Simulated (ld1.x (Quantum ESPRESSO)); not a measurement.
# A TM potential for iodine, from input to tests

Task: generate the file, and judge it by its errors in other configurations, its logarithmic derivatives, its ghosts and its cutoff.

Method: ld1.x (Quantum ESPRESSO) 7.5, PBEsol, scalar-relativistic.

## (1) The atom and the settings

The settings as typed:

```json
{"element": "iodine (I, Z = 53)", "type": "norm-conserving Troullier–Martins (Kleinman–Bylander form)", "frozen core": "[Kr]", "valence charge": "17", "reference configuration": "4d10 5s2 5p5", "partial waves": "5s (bound): rc 1.60 bohr; 5p (bound): rc 1.55 bohr; 4d (bound): rc 0.90 bohr", "local potential": "all-electron potential smoothed inside 1.00 bohr (lloc = -1)", "core correction": "not asked for"}
```

The nodes and maxima of the atom's own shells, from an earlier all-electron run, set the scale for the radii.

All-electron outer shells of the reference configuration (PBEsol, scalar-relativistic, ld1.x):

| shell | level (eV) | outermost node (bohr) | outermost maximum (bohr) |
| --- | --- | --- | --- |
| 4s | -180.33 | 0.37 | 0.68 |
| 4p | -127.38 | 0.37 | 0.72 |
| 4d | -50.21 | 0.35 | 0.78 |
| 5s | -17.45 | 0.88 | 1.70 |
| 5p | -7.10 | 0.96 | 2.02 |

## (2) The generation run

Contents of I.in:

```
 &input
   title='I', zed=53., rel=1, dft='PBESOL', iswitch=3,
   config='[Kr] 4d10 5s2 5p5',
   nld=3, rlderiv=1.75, eminld=-6.0, emaxld=5.0, deld=0.02
 /
 &inputp
   pseudotype=2, tm=.true., lloc=-1, rcloc=1.00,
   nlcc=.false.,
   file_pseudopw='I.UPF', file_wfcaegen='ae.wfc', file_wfcncgen='nc.wfc', file_beta='beta', file_chi='chi'
 /
3
5S  1  0   2.00   0.00  1.60  1.60  0.0
5P  2  1   5.00   0.00  1.55  1.55  0.0
4D  3  2  10.00   0.00  0.90  0.90  0.0
 &test
   configts(1)='4d10 5s2 5p5'
 /
```

The run is started by

```console
$ ld1.x < I.in > I.out
```

The output, I.out (without the banner and most projector matrices):

```text
     Program LD1 v.7.5
     --------------------------- All-electron run ----------------------------

     I
     scalar relativistic calculation

     atomic number is 53.00
     dft =PBESOL   lsd =0 sic =0 latt =0  beta=0.20 tr2=1.0E-14
     Exchange-correlation= PBESOL
                           (   1   4  10   8   0   0   0)
     mesh =1247 r(mesh) =  99.95380 a.u. xmin = -7.00 dx = 0.01250
     1 Ry =  13.60569312 eV, c = 137.03599908

     n l     nl                  e(Ry)          e(Ha)          e(eV)
     1 0     1S 1( 2.00)     -2423.1522     -1211.5761    -32968.6655
     2 0     2S 1( 2.00)      -374.4034      -187.2017     -5094.0174
     2 1     2P 1( 6.00)      -336.0910      -168.0455     -4572.7508
     3 0     3S 1( 2.00)       -75.5480       -37.7740     -1027.8832
     3 1     3P 1( 6.00)       -63.1349       -31.5674      -858.9936
     4 0     4S 1( 2.00)       -13.2540        -6.6270      -180.3301
     4 1     4P 1( 6.00)        -9.3621        -4.6811      -127.3785
     3 2     3D 1(10.00)       -44.5332       -22.2666      -605.9049
     4 2     4D 1(10.00)        -3.6904        -1.8452       -50.2098
     5 0     5S 1( 2.00)        -1.2824        -0.6412       -17.4481
     5 1     5P 1( 5.00)        -0.5217        -0.2608        -7.0974

     final scf error:  6.9E-15 reached in  24 iterations

     Etot =  -14226.855743 Ry,   -7113.427871 Ha, -193566.233338 eV

     Ekin =   14932.528507 Ry,    7466.264254 Ha,  203167.400422 eV
     Encl =  -34430.723132 Ry,  -17215.361566 Ha, -468453.852935 eV
     Eh   =    5627.370299 Ry,    2813.685150 Ha,   76564.273384 eV
     Exc  =    -356.031418 Ry,    -178.015709 Ha,   -4844.054210 eV

     normalization and overlap integrals

     s(1S/1S) =  1.000000  <r> =   0.0272  <r2> =    0.0010  r(max) =   0.0175
     s(2S/2S) =  1.000000  <r> =   0.1172  <r2> =    0.0162  r(max) =   0.0995
     s(2P/2P) =  1.000000  <r> =   0.1025  <r2> =    0.0128  r(max) =   0.0794
     s(3S/3S) =  1.000000  <r> =   0.3143  <r2> =    0.1129  r(max) =   0.2843
     s(3P/3P) =  1.000000  <r> =   0.3123  <r2> =    0.1131  r(max) =   0.2807
     s(4S/4S) =  1.000000  <r> =   0.7401  <r2> =    0.6189  r(max) =   0.6820
     s(4P/4P) =  1.000000  <r> =   0.7922  <r2> =    0.7153  r(max) =   0.7169
     s(3D/3D) =  1.000000  <r> =   0.2887  <r2> =    0.0986  r(max) =   0.2327
     s(4D/4D) =  1.000000  <r> =   0.9219  <r2> =    0.9959  r(max) =   0.7825
     s(5S/5S) =  1.000000  <r> =   1.9635  <r2> =    4.3733  r(max) =   1.6984
     s(5P/5P) =  1.000000  <r> =   2.4695  <r2> =    7.0537  r(max) =   2.0233

     ------------------------ End of All-electron run ------------------------

     --------------------- Generating NC pseudopotential ---------------------

      Generating local potential from pseudized AE potential:
      Matching radius rcloc =   1.0000

      Local pseudo, rcloc= 1.005 Estimated cut-off energy=    24.61 Ry

      Wfc   5S  rcut= 1.616  Using Troullier-Martins method

      Wfc   5P  rcut= 1.537  Using Troullier-Martins method

      Wfc   4D  rcut= 0.909  Using Troullier-Martins method

     ------------------- End of pseudopotential generation -------------------

     [... the all-electron block is printed once more ...]


     Computing logarithmic derivative in   1.75238
     Message from routine run_pseudo:
     Warning: convergence not achieved
     Computing logarithmic derivative in   1.75238
     Computing the partial wave expansion
     R is outside the sphere for l=    0 j= 0.00
     R is outside the sphere for l=    1 j= 0.00
     R is outside the sphere for l=    2 j= 0.00

     ---------------------- Testing the pseudopotential ----------------------

     I
     scalar relativistic calculation

     atomic number is 53.00   valence charge is 17.00
     dft =PBESOL   lsd =0 sic =0 latt =0  beta=0.20 tr2=1.0E-14
     mesh =1247 r(mesh) =  99.95380 xmin = -7.00 dx = 0.01250

     n l     nl             e AE (Ry)        e PS (Ry)    De AE-PS (Ry)
     3 2     4D   1(10.00)       -3.69035       -3.69038        0.00003
     1 0     5S   1( 2.00)       -1.28241       -1.28242        0.00001
     2 1     5P   1( 5.00)       -0.52165       -0.52164       -0.00001

     eps = 3.2E-11  iter =201

     Etot =  -14226.855743 Ry,   -7113.427871 Ha, -193566.233338 eV
     Etotps =  -219.534741 Ry,    -109.767371 Ha,   -2986.922318 eV

     Ekin =     144.160875 Ry,      72.080438 Ha,    1961.408627 eV
     Encl =    -539.187037 Ry,    -269.593518 Ha,   -7336.013358 eV
     Ehrt =     184.118471 Ry,      92.059236 Ha,    2505.059420 eV
     Ecxc =     -21.576744 Ry,     -10.788372 Ha,    -293.566558 eV
     Epseu=      12.949693 Ry,       6.474847 Ha,     176.189552 eV

     ---------------------- End of pseudopotential test ----------------------
```

Wall time 3.1 s (1 thread of Neoverse-V2, shared host). This counts the later configuration tests of the new file too.

Partial waves on a coarse radial grid (AE all-electron, PS pseudo):

| r (bohr) | 5s AE | 5s PS |
| --- | --- | --- |
| 0.080 | -0.1879 | 0.0168 |
| 0.160 | 0.1200 | 0.0341 |
| 0.240 | 0.2780 | 0.0527 |
| 0.320 | 0.1222 | 0.0730 |
| 0.400 | -0.1325 | 0.0958 |
| 0.480 | -0.3308 | 0.1218 |
| 0.560 | -0.4184 | 0.1519 |
| 0.640 | -0.4007 | 0.1868 |
| 0.720 | -0.3057 | 0.2274 |
| 0.800 | -0.1650 | 0.2742 |
| 0.880 | -0.0046 | 0.3278 |
| 0.960 | 0.1567 | 0.3878 |
| 1.040 | 0.3071 | 0.4534 |
| 1.120 | 0.4398 | 0.5225 |
| 1.200 | 0.5518 | 0.5922 |
| 1.280 | 0.6424 | 0.6586 |
| 1.360 | 0.7126 | 0.7174 |
| 1.440 | 0.7640 | 0.7649 |
| 1.520 | 0.7989 | 0.7989 |
| 1.600 | 0.8193 | 0.8193 |
| 1.680 | 0.8274 | 0.8274 |
| 1.760 | 0.8254 | 0.8254 |
| 1.840 | 0.8149 | 0.8149 |
| 1.920 | 0.7977 | 0.7977 |
| 2.000 | 0.7753 | 0.7753 |
| 2.080 | 0.7488 | 0.7488 |

(Continued in part 2 of 2.)
